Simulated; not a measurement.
# YbSi3 (AuCu3 type): the equilibrium volume

At what volume is YbSi3 (AuCu3 type) free of pressure? This structure was made by substitution into a known type, so it needn't be the compound's stable form.

Method: DFT PBEsol, scalar-relativistic, plane waves, PAW.

**1. Starting point**

Symmetry: Pm-3m, No. 221, cubic system. The conventional cell has a = 4.264 Å, b = 4.264 Å, c = 4.264 Å, α = 90.00°, β = 90.00°, γ = 90.00°. Around Yb (site symmetry m-3m) lie 12 Si at 3.02 Å. Around Si (site symmetry 4/mmm) lie 4 Yb at 3.02 Å and 8 Si at 3.02 Å.

Structure file:

```
CELL_PARAMETERS angstrom
4.26388 0.00000 0.00000
0.00000 4.26388 0.00000
0.00000 0.00000 4.26388
ATOMIC_POSITIONS crystal
Yb 0.00000 0.00000 0.00000
Si 0.00000 0.50000 0.50000
Si 0.50000 0.50000 0.00000
Si 0.50000 0.00000 0.50000
```

**2. At the starting volume**

The input, input.yaml:

```yaml
crystal:
  lattice:
    - [4.2638842279, 0.0, 0.0]
    - [0.0, 4.2638842279, 0.0]
    - [0.0, 0.0, 4.2638842279]
  atoms:
    - { symbol: Yb, position: [0.0, 0.0, 0.0] }
    - { symbol: Si, position: [0.0, 0.5, 0.5] }
    - { symbol: Si, position: [0.5, 0.5, 0.0] }
    - { symbol: Si, position: [0.5, 0.0, 0.5] }
basis:
  ecutwfc: 420
  ecutrho_ratio: 4
kpoints:
  mp_grid: { grid: [8, 8, 8] }
hamiltonian:
  xc: pbesol
scf:
  occupations: { method: gaussian, width: 0.05 }
output:
  forces: true
  stress: true
  eigenvalues: true
```

Command:

```sh
dft run input.yaml --threads 4 --pin off --max-ram 8192MiB --backend cpu --events-out ev --progress --plain --runs-dir out
```

Standard output:

```text
Warning: RAYON_NUM_THREADS=4 ignored (pool sized by the plan → 4); use --threads N
Engine: dft, aarch64-unknown-linux-gnu
Pseudopotentials: kind: paw
Pseudopotential: Yb, paw, valence charge 24, recommended cutoff 420 eV (normal), Yb.paw
Pseudopotential: Si, paw, valence charge 4, recommended cutoff 420 eV (normal), Si.paw
Functional definition: PBEsol
  exchange = pbesol_x
  correlation = pbesol_c
Crystal: 4 atoms, lattice volume = 77.520 Å³
Basis set: ecut = 420 eV, 1503 PW (Γ), exchange–correlation on 60×60×60 points (8 copies of the dense FFT grid, shifted against one another)
Bands: 22, of which v1, the nominal top of the filled ones, is band 18 counted from 1 (17 counted from 0)
Symmetry: 48 space group operations
Space group: Pm-3m (ITA 221), of the structure as read, at distance tolerance 4.3e-5 Å
k-points: 35 of 512
Non-local potential: Yb, projectors of the file, l = 0: 3, l = 1: 2, l = 2: 2, l = 3: 3
Non-local potential: Si, projectors of the file, l = 0: 2, l = 1: 2, l = 2: 2
PAW form: soft (Blöchl's): semilocal exchange-correlation on the pseudo side does not see the compensation charge
PAW frozen core: Yb, regenerated for the run's functional, and the local potential with it (the file was generated under x = pbe(κ = 0.804, μ = 0.2195149727645171), c = pbe(β = 0.06672455060314922))
PAW frozen core: Si, regenerated for the run's functional, and the local potential with it (the file was generated under x = pbe(κ = 0.804, μ = 0.2195149727645171), c = pbe(β = 0.06672455060314922))
PAW one-centre angular grid: Yb, 590 points (default); XC on 64 Gauss nodes
PAW one-centre angular grid: Si, 110 points (default); XC on 64 Gauss nodes
Initial density: superposition of atomic densities (neutral atoms: chi_scale 0, normalization atom), corrected by the library's trained network
Initial wavefunctions: pseudopotential atomic-orbital guess
Functional: x = pbesol(κ = 0.804, μ = 0.12345679012345678), c = pbesol(β = 0.046)
SCF iter   1: F=—  HF=-15541.759373 eV  |F-HF|=—  |Δ(HF+E_count)|=         —  Δρ=9.96e-3  dr2=8.99e-2  ethr=1.77e-3  ⟨swp⟩=7.2  Hψ=4189  notcnv=0
preconditioner: auto → Kerker (q_TF=auto, 2.401 Å⁻¹)  [metal: Δε(μ)=0.081 eV  Ē_g=8.355 eV  σ=0.050 eV  W_gap=0.49  n_scr=18 (ndim 8)  ℏωp=24.6 eV  f_vac=0.000  D(μ)=2.37/eV (n_scr^D=18)]
SCF iter   2: F=—  HF=-15541.753857 eV  |F-HF|=—  |Δ(HF+E_count)|=   5.52e-3  Δρ=3.41e-3  dr2=1.42e-2  ethr=2.50e-4  ⟨swp⟩=2.1  Hψ=1319  notcnv=0
SCF iter   3: F=—  HF=-15541.751653 eV  |F-HF|=—  |Δ(HF+E_count)|=   2.20e-3  Δρ=1.14e-3  dr2=2.15e-3  ethr=3.94e-5  ⟨swp⟩=1.9  Hψ=1201  notcnv=0
SCF iter   4: F=—  HF=-15541.751583 eV  |F-HF|=—  |Δ(HF+E_count)|=   7.00e-5  Δρ=2.51e-4  dr2=8.57e-5  ethr=5.97e-6  ⟨swp⟩=2.0  Hψ=1097  notcnv=0
SCF iter   5: F=—  HF=-15541.751602 eV  |F-HF|=—  |Δ(HF+E_count)|=   1.88e-5  Δρ=7.98e-5  dr2=9.09e-6  ethr=2.38e-7  ⟨swp⟩=2.7  Hψ=1293  notcnv=0
SCF iter   6: F=—  HF=-15541.751595 eV  |F-HF|=—  |Δ(HF+E_count)|=   7.00e-6  Δρ=1.15e-5  dr2=1.08e-7  ethr=2.53e-8  ⟨swp⟩=2.0  Hψ=1360  notcnv=0
SCF iter   7: F=-15541.751595 eV  HF=-15541.751595 eV  |F-HF|=1.80e-8  |Δ(HF+E_count)|=   3.58e-7  Δρ=4.45e-6  dr2=2.60e-8  ethr=2.78e-10  ⟨swp⟩=8.5  Hψ=4890  notcnv=0
SCF 1 converged in 7 iterations: F = -15541.751595 eV  dr2 = 2.60e-8
SCF converged after 7 iterations
Free energy (F): -15541.751595 eV
Harris-Foulkes:  -15541.751595 eV  (|F-HF|=1.80e-8)
Internal energy: -15541.748597 eV  (E = F + TS)
E sigma→0 (E₀):  -15541.750096 eV
Entropy (-TS):   -0.002998 eV (-0.750 meV/atom)
Fermi energy:    10.395138 eV
--- Per-component energies (eV) ---
  E_band       = 56.524795
  E_kinetic    = 475.915270
  E_local      = -7052.721269  (includes V_loc(G=0)·N_el)
  E_nonlocal   = 614.425133
  E_hartree    = 3120.812961
  E_xc         = -328.443090
  E_vxc        = -346.202691  (∫ρ·V_xc dr)
  E_paw        = -8722.417013  (= ΣΔE_a)
  E_vpaw       = 123.486731  (= ΣTr[D̂ρ^β])
  E_aug_tail   = 0.000023  (compensation charges beyond the density's cutoff)
  E_ewald      = -3650.544489
  E_core_change = 1.223876  (= ΣΔE_core)
  E_smearing   = -0.002998  (= −TS)
  E_closure    = 0.000000  (closes the sum)
  Σ components = -15541.751595   (vs F -15541.751595, Δ=0.00e0)
--- Forces (eV/Å), atoms counted from 1 ---
  atom   1  Yb     0.00000000    -0.00000000    -0.00000000
  atom   2  Si     0.00000000     0.00000000    -0.00000000
  atom   3  Si    -0.00000000     0.00000000    -0.00000000
  atom   4  Si    -0.00000000    -0.00000000    -0.00000000
  max |Σ_I F_I| component: 5.53e-31 eV/Å
--- Stress (GPa, compression-positive) ---
      -11.266089      -0.000000       0.000000
       -0.000000     -11.266089       0.000000
        0.000000       0.000000     -11.266089
  P = ⅓ Tr σ = -11.2661 GPa (-112.661 kbar)
--- Band table (eV; the first three rows and the last of 35) ---
  k-point 0: bands = ["-40.9429", "-13.2384", "-13.2384", "-13.2384", "-0.8407", "5.3917", "5.3917", "7.3962", "7.3962", "7.3962", "9.6370", "9.6370", "9.6370", "9.7791", "9.8864", "9.8864", "9.8864", "11.6111", "12.8031", "12.8031", "12.8032", "12.8171"]
  k-point 1: bands = ["-40.9428", "-13.2486", "-13.2374", "-13.2374", "-0.7037", "4.7482", "5.4934", "7.4308", "7.4308", "7.8690", "9.6111", "9.6294", "9.6294", "9.7762", "9.8763", "9.8763", "9.8852", "11.6736", "11.7421", "11.7421", "12.1239", "12.8998"]
  k-point 2: bands = ["-40.9425", "-13.2733", "-13.2351", "-13.2351", "-0.3030", "3.5831", "5.7837", "7.5192", "7.5192", "8.7030", "9.4544", "9.5942", "9.5942", "9.7692", "9.8451", "9.8451", "9.9027", "10.4765", "11.0081", "11.0081", "13.1232", "13.3431"]
  k-point 34: bands = ["-40.9405", "-13.2849", "-13.2849", "-13.2849", "3.1982", "3.1982", "3.1982", "5.1252", "6.9096", "6.9096", "6.9096", "9.7571", "9.7571", "9.7571", "9.7998", "9.7998", "9.7998", "9.8249", "11.2221", "15.3591", "15.3591", "16.3620"]
```

Run time: 1.1 s. Hardware: 4 threads of Arm Neoverse V2, shared host; peak memory 0.39 GiB.

Result: volume 19.380 Å³/atom, pressure -11.27 GPa, no gap.

**3. Next volume: 17.925 Å³/atom**

Edit input.yaml of step 2 so:

```diff
@@ -2,5 +2,5 @@
   lattice:
-    - [4.2638842279, 0.0, 0.0]
-    - [0.0, 4.2638842279, 0.0]
-    - [0.0, 0.0, 4.2638842279]
+    - [4.1543446943, 0.0, 0.0]
+    - [0.0, 4.1543446943, 0.0]
+    - [0.0, 0.0, 4.1543446943]
   atoms:
```

Command:

```sh
dft run input.yaml --threads 4 --pin off --max-ram 8192MiB --backend cpu --events-out ev --progress --plain --runs-dir out
```

Standard output:

```text
Warning: RAYON_NUM_THREADS=4 ignored (pool sized by the plan → 4); use --threads N
[... 7 set-up lines as earlier in the session ...]
Crystal: 4 atoms, lattice volume = 71.698 Å³
Basis set: ecut = 420 eV, 1365 PW (Γ), exchange–correlation on 60×60×60 points (8 copies of the dense FFT grid, shifted against one another)
Bands: 22, of which v1, the nominal top of the filled ones, is band 18 counted from 1 (17 counted from 0)
[... 1 set-up line as earlier in the session ...]
Space group: Pm-3m (ITA 221), of the structure as read, at distance tolerance 4.2e-5 Å
k-points: 35 of 512
[... 10 set-up lines as earlier in the session ...]
SCF iter   1: F=—  HF=-15542.105446 eV  |F-HF|=—  |Δ(HF+E_count)|=         —  Δρ=6.37e-3  dr2=3.10e-2  ethr=1.77e-3  ⟨swp⟩=7.3  Hψ=4213  notcnv=0
preconditioner: auto → Resta (q_TF=auto, 2.432 Å⁻¹)  ε∞=9.9  [insulator: Δε(μ)=0.119 eV  Ē_g=8.549 eV  σ=0.050 eV  W_gap=0.86  n_scr=18 (ndim 8)  ℏωp=25.6 eV  f_vac=0.000  D(μ)=0.71/eV (n_scr^D=0)  ε∞_Penn≈9.9]
SCF iter   2: F=—  HF=-15542.103540 eV  |F-HF|=—  |Δ(HF+E_count)|=   1.91e-3  Δρ=2.01e-3  dr2=3.68e-3  ethr=8.60e-5  ⟨swp⟩=2.0  Hψ=1581  notcnv=0
SCF iter   3: F=—  HF=-15542.103087 eV  |F-HF|=—  |Δ(HF+E_count)|=   4.53e-4  Δρ=7.02e-4  dr2=4.87e-4  ethr=1.02e-5  ⟨swp⟩=2.1  Hψ=1194  notcnv=0
SCF iter   4: F=—  HF=-15542.103072 eV  |F-HF|=—  |Δ(HF+E_count)|=   1.56e-5  Δρ=1.16e-4  dr2=1.56e-5  ethr=1.35e-6  ⟨swp⟩=1.2  Hψ=806  notcnv=0
SCF iter   5: F=—  HF=-15542.103035 eV  |F-HF|=—  |Δ(HF+E_count)|=   3.69e-5  Δρ=8.55e-5  dr2=6.29e-6  ethr=4.32e-8  ⟨swp⟩=2.0  Hψ=1394  notcnv=0
SCF iter   6: F=—  HF=-15542.103035 eV  |F-HF|=—  |Δ(HF+E_count)|=   1.19e-8  Δρ=2.96e-5  dr2=7.14e-7  ethr=1.75e-8  ⟨swp⟩=2.3  Hψ=1308  notcnv=0
SCF iter   7: F=-15542.103035 eV  HF=-15542.103035 eV  |F-HF|=5.99e-8  |Δ(HF+E_count)|=   6.42e-8  Δρ=5.72e-6  dr2=2.42e-8  ethr=2.78e-10  ⟨swp⟩=7.6  Hψ=4554  notcnv=0
SCF 1 converged in 7 iterations: F = -15542.103035 eV  dr2 = 2.42e-8
SCF converged after 7 iterations
Free energy (F): -15542.103035 eV
Harris-Foulkes:  -15542.103035 eV  (|F-HF|=5.99e-8)
Internal energy: -15542.102027 eV  (E = F + TS)
E sigma→0 (E₀):  -15542.102531 eV
Entropy (-TS):   -0.001007 eV (-0.252 meV/atom)
Fermi energy:    11.504885 eV
--- Per-component energies (eV) ---
  E_band       = 92.294391
  E_kinetic    = 482.948342
  E_local      = -6899.246826  (includes V_loc(G=0)·N_el)
  E_nonlocal   = 611.557987
  E_hartree    = 3061.037942
  E_xc         = -331.495027
  E_vxc        = -350.238824  (∫ρ·V_xc dr)
  E_paw        = -8721.328256  (= ΣΔE_a)
  E_vpaw       = 125.181016  (= ΣTr[D̂ρ^β])
  E_aug_tail   = 0.000024  (compensation charges beyond the density's cutoff)
  E_ewald      = -3746.800089
  E_core_change = 1.223876  (= ΣΔE_core)
  E_smearing   = -0.001007  (= −TS)
  E_closure    = 0.000000  (closes the sum)
  Σ components = -15542.103035   (vs F -15542.103035, Δ=0.00e0)
--- Forces (eV/Å), atoms counted from 1 ---
  atom   1  Yb    -0.00000000     0.00000000    -0.00000000
  atom   2  Si     0.00000000     0.00000000     0.00000000
  atom   3  Si    -0.00000000     0.00000000    -0.00000000
  atom   4  Si    -0.00000000     0.00000000     0.00000000
  max |Σ_I F_I| component: 2.46e-30 eV/Å
--- Stress (GPa, compression-positive) ---
       -7.755946      -0.000000       0.000000
        0.000000      -7.755946       0.000000
        0.000000       0.000000      -7.755946
  P = ⅓ Tr σ = -7.7559 GPa (-77.559 kbar)
--- Band table (eV; the first three rows and the last of 35) ---
  k-point 0: bands = ["-39.8155", "-12.1264", "-12.1264", "-12.1264", "-0.2635", "6.4449", "6.4449", "8.2903", "8.2903", "8.2903", "10.6469", "10.6469", "10.6469", "10.8109", "10.9336", "10.9336", "10.9336", "12.6125", "13.7853", "13.7853", "13.7853", "14.0892"]
  k-point 1: bands = ["-39.8153", "-12.1410", "-12.1250", "-12.1250", "-0.1144", "5.7257", "6.5598", "8.3176", "8.3176", "8.8163", "10.6154", "10.6370", "10.6370", "10.8071", "10.9205", "10.9205", "10.9331", "12.8170", "12.8170", "12.8991", "13.1604", "13.8756"]
  k-point 2: bands = ["-39.8149", "-12.1760", "-12.1217", "-12.1217", "0.3208", "4.4677", "6.8938", "8.3842", "8.3842", "9.7049", "10.4321", "10.5938", "10.5938", "10.7983", "10.8818", "10.8818", "10.9608", "11.6244", "12.0902", "12.0902", "14.1206", "14.4348"]
  k-point 34: bands = ["-39.8118", "-12.1910", "-12.1910", "-12.1910", "4.0828", "4.0828", "4.0828", "5.7741", "7.8382", "7.8382", "7.8382", "10.7853", "10.7853", "10.7853", "10.8315", "10.8315", "10.8315", "10.8639", "12.4006", "16.5696", "16.5696", "17.7794"]
```

It took 1 s on 4 threads of Arm Neoverse V2, shared host; peak memory 0.39 GiB.

Result: volume 17.925 Å³/atom, pressure -7.76 GPa, a metal on this mesh.

**4. Stepping to 16.132 Å³/atom**

Edit input.yaml of step 3 so:

```diff
@@ -2,5 +2,5 @@
   lattice:
-    - [4.1543446943, 0.0, 0.0]
-    - [0.0, 4.1543446943, 0.0]
-    - [0.0, 0.0, 4.1543446943]
+    - [4.0109757023, 0.0, 0.0]
+    - [0.0, 4.0109757023, 0.0]
+    - [0.0, 0.0, 4.0109757023]
   atoms:
```

Command:

```sh
dft run input.yaml --threads 4 --pin off --max-ram 8192MiB --backend cpu --events-out ev --progress --plain --runs-dir out
```

Standard output:

```text
Warning: RAYON_NUM_THREADS=4 ignored (pool sized by the plan → 4); use --threads N
[... 7 set-up lines as earlier in the session ...]
Crystal: 4 atoms, lattice volume = 64.528 Å³
Basis set: ecut = 420 eV, 1237 PW (Γ), exchange–correlation on 54×54×54 points (8 copies of the dense FFT grid, shifted against one another)
Bands: 22, of which v1, the nominal top of the filled ones, is band 18 counted from 1 (17 counted from 0)
[... 1 set-up line as earlier in the session ...]
Space group: Pm-3m (ITA 221), of the structure as read, at distance tolerance 4.0e-5 Å
k-points: 35 of 512
[... 10 set-up lines as earlier in the session ...]
SCF iter   1: F=—  HF=-15542.295552 eV  |F-HF|=—  |Δ(HF+E_count)|=         —  Δρ=1.98e-3  dr2=2.07e-3  ethr=1.77e-3  ⟨swp⟩=7.2  Hψ=4257  notcnv=0
preconditioner: auto → Resta (q_TF=auto, 2.475 Å⁻¹)  ε∞=10.3  [insulator: Δε(μ)=0.143 eV  Ē_g=8.829 eV  σ=0.050 eV  W_gap=0.80  n_scr=18 (ndim 8)  ℏωp=27.0 eV  f_vac=0.000  D(μ)=0.56/eV (n_scr^D=0)  ε∞_Penn≈10.3]
SCF iter   2: F=—  HF=-15542.295670 eV  |F-HF|=—  |Δ(HF+E_count)|=   1.18e-4  Δρ=1.49e-3  dr2=1.56e-3  ethr=5.75e-6  ⟨swp⟩=2.3  Hψ=1665  notcnv=0
SCF iter   3: F=—  HF=-15542.295533 eV  |F-HF|=—  |Δ(HF+E_count)|=   1.37e-4  Δρ=5.04e-4  dr2=1.40e-4  ethr=4.32e-6  ⟨swp⟩=2.5  Hψ=1263  notcnv=0
SCF iter   4: F=—  HF=-15542.295491 eV  |F-HF|=—  |Δ(HF+E_count)|=   4.19e-5  Δρ=1.20e-4  dr2=9.50e-6  ethr=3.90e-7  ⟨swp⟩=2.0  Hψ=1099  notcnv=0
SCF iter   5: F=—  HF=-15542.295387 eV  |F-HF|=—  |Δ(HF+E_count)|=   1.04e-4  Δρ=3.48e-5  dr2=8.95e-7  ethr=2.64e-8  ⟨swp⟩=2.1  Hψ=1231  notcnv=0
SCF iter   6: F=—  HF=-15542.295387 eV  |F-HF|=—  |Δ(HF+E_count)|=   1.87e-7  Δρ=4.49e-5  dr2=1.26e-6  ethr=2.49e-9  ⟨swp⟩=2.0  Hψ=1395  notcnv=0
SCF iter   7: F=-15542.295387 eV  HF=-15542.295387 eV  |F-HF|=6.63e-8  |Δ(HF+E_count)|=   2.33e-7  Δρ=5.51e-6  dr2=2.07e-8  ethr=2.78e-10  ⟨swp⟩=4.6  Hψ=3864  notcnv=0
SCF 1 converged in 7 iterations: F = -15542.295387 eV  dr2 = 2.07e-8
SCF converged after 7 iterations
Free energy (F): -15542.295387 eV
Harris-Foulkes:  -15542.295387 eV  (|F-HF|=6.63e-8)
Internal energy: -15542.294632 eV  (E = F + TS)
E sigma→0 (E₀):  -15542.295009 eV
Entropy (-TS):   -0.000755 eV (-0.189 meV/atom)
Fermi energy:    13.114148 eV
--- Per-component energies (eV) ---
  E_band       = 143.919302
  E_kinetic    = 493.742328
  E_local      = -6688.137580  (includes V_loc(G=0)·N_el)
  E_nonlocal   = 607.832710
  E_hartree    = 2979.695647
  E_xc         = -336.018723
  E_vxc        = -356.197747  (∫ρ·V_xc dr)
  E_paw        = -8719.906570  (= ΣΔE_a)
  E_vpaw       = 127.303290  (= ΣTr[D̂ρ^β])
  E_aug_tail   = 0.000022  (compensation charges beyond the density's cutoff)
  E_ewald      = -3880.726343
  E_core_change = 1.223876  (= ΣΔE_core)
  E_smearing   = -0.000755  (= −TS)
  E_closure    = -0.000000  (closes the sum)
  Σ components = -15542.295387   (vs F -15542.295387, Δ=0.00e0)
--- Forces (eV/Å), atoms counted from 1 ---
  atom   1  Yb     0.00000000    -0.00000000     0.00000000
  atom   2  Si    -0.00000000     0.00000000     0.00000000
  atom   3  Si    -0.00000000     0.00000000    -0.00000000
  atom   4  Si    -0.00000000    -0.00000000     0.00000000
  max |Σ_I F_I| component: 5.59e-31 eV/Å
--- Stress (GPa, compression-positive) ---
       -0.096103       0.000000       0.000000
        0.000000      -0.096103       0.000000
        0.000000       0.000000      -0.096103
  P = ⅓ Tr σ = -0.0961 GPa (-0.961 kbar)
--- Band table (eV; the first three rows and the last of 35) ---
  k-point 0: bands = ["-38.1986", "-10.5404", "-10.5404", "-10.5404", "0.5967", "7.9288", "7.9288", "9.6180", "9.6180", "9.6180", "12.0991", "12.0991", "12.0991", "12.2949", "12.4439", "12.4439", "12.4439", "14.0523", "15.1814", "15.1814", "15.1814", "15.9700"]
  k-point 1: bands = ["-38.1983", "-10.5636", "-10.5382", "-10.5382", "0.7644", "7.1246", "8.0595", "9.6314", "9.6314", "10.1921", "12.0607", "12.0857", "12.0857", "12.2897", "12.4248", "12.4248", "12.4436", "14.3563", "14.3563", "14.6551", "14.7232", "15.2828"]
  k-point 2: bands = ["-38.1975", "-10.6189", "-10.5330", "-10.5330", "1.2518", "5.7551", "8.4460", "9.6581", "9.6581", "11.1342", "11.8535", "12.0317", "12.0317", "12.2778", "12.3732", "12.3732", "12.4872", "13.3424", "13.6680", "13.6680", "15.5588", "16.0151"]
  k-point 34: bands = ["-38.1919", "-10.6393", "-10.6393", "-10.6393", "5.3576", "5.3576", "5.3576", "6.7328", "9.2389", "9.2389", "9.2389", "12.2645", "12.2645", "12.2645", "12.3157", "12.3157", "12.3157", "12.3596", "14.1321", "18.3186", "18.3186", "19.8185"]
```

It took 0.96 s on 4 threads of Arm Neoverse V2, shared host; peak memory 0.37 GiB.

In short: volume 16.132 Å³/atom, pressure -0.10 GPa, no gap.

**5. The volume search in one table**

| step | level | mesh | relaxed | volume (Å³/atom) | pressure (GPa) |
| --- | --- | --- | --- | --- | --- |
| 2 | PBEsol | 8×8×8 | nothing | 19.380 | -11.27 |
| 3 | PBEsol | 8×8×8 | nothing | 17.925 | -7.76 |
| 4 | PBEsol | 8×8×8 | nothing | 16.132 | -0.10 |

The cell before and after:

| cell as typed | before | after | change |
| --- | --- | --- | --- |
| a (Å) | 4.264 | 4.011 | -5.9 % |
| b (Å) | 4.264 | 4.011 | -5.9 % |
| c (Å) | 4.264 | 4.011 | -5.9 % |
| volume (Å³/atom) | 19.380 | 16.132 | -16.8 % |
| shortest distance (Å) | 3.015 | 2.836 | -5.9 % |
| space group | Pm-3m | Pm-3m | same |

**6. Summary of results**

| quantity | value |
| --- | --- |
| volume | 16.132 Å³/atom |
| pressure | -0.10 GPa |
| conventional cell | a = 4.011 Å, b = 4.011 Å, c = 4.011 Å, α = 90.00°, β = 90.00°, γ = 90.00° |
| gap on the mesh | none (metal) |

In words: From the first run shown, the volume went from 19.38 to 16.13 Å³/atom (-16.8 %) in 3 runs, where the pressure is zero within 0.10 GPa. Spin polarisation wasn't allowed in this run. No U acts on the 4f shell, so its levels can lie too near the Fermi level. Spin–orbit coupling is left out, though the cell holds Yb; it splits the 4f levels.
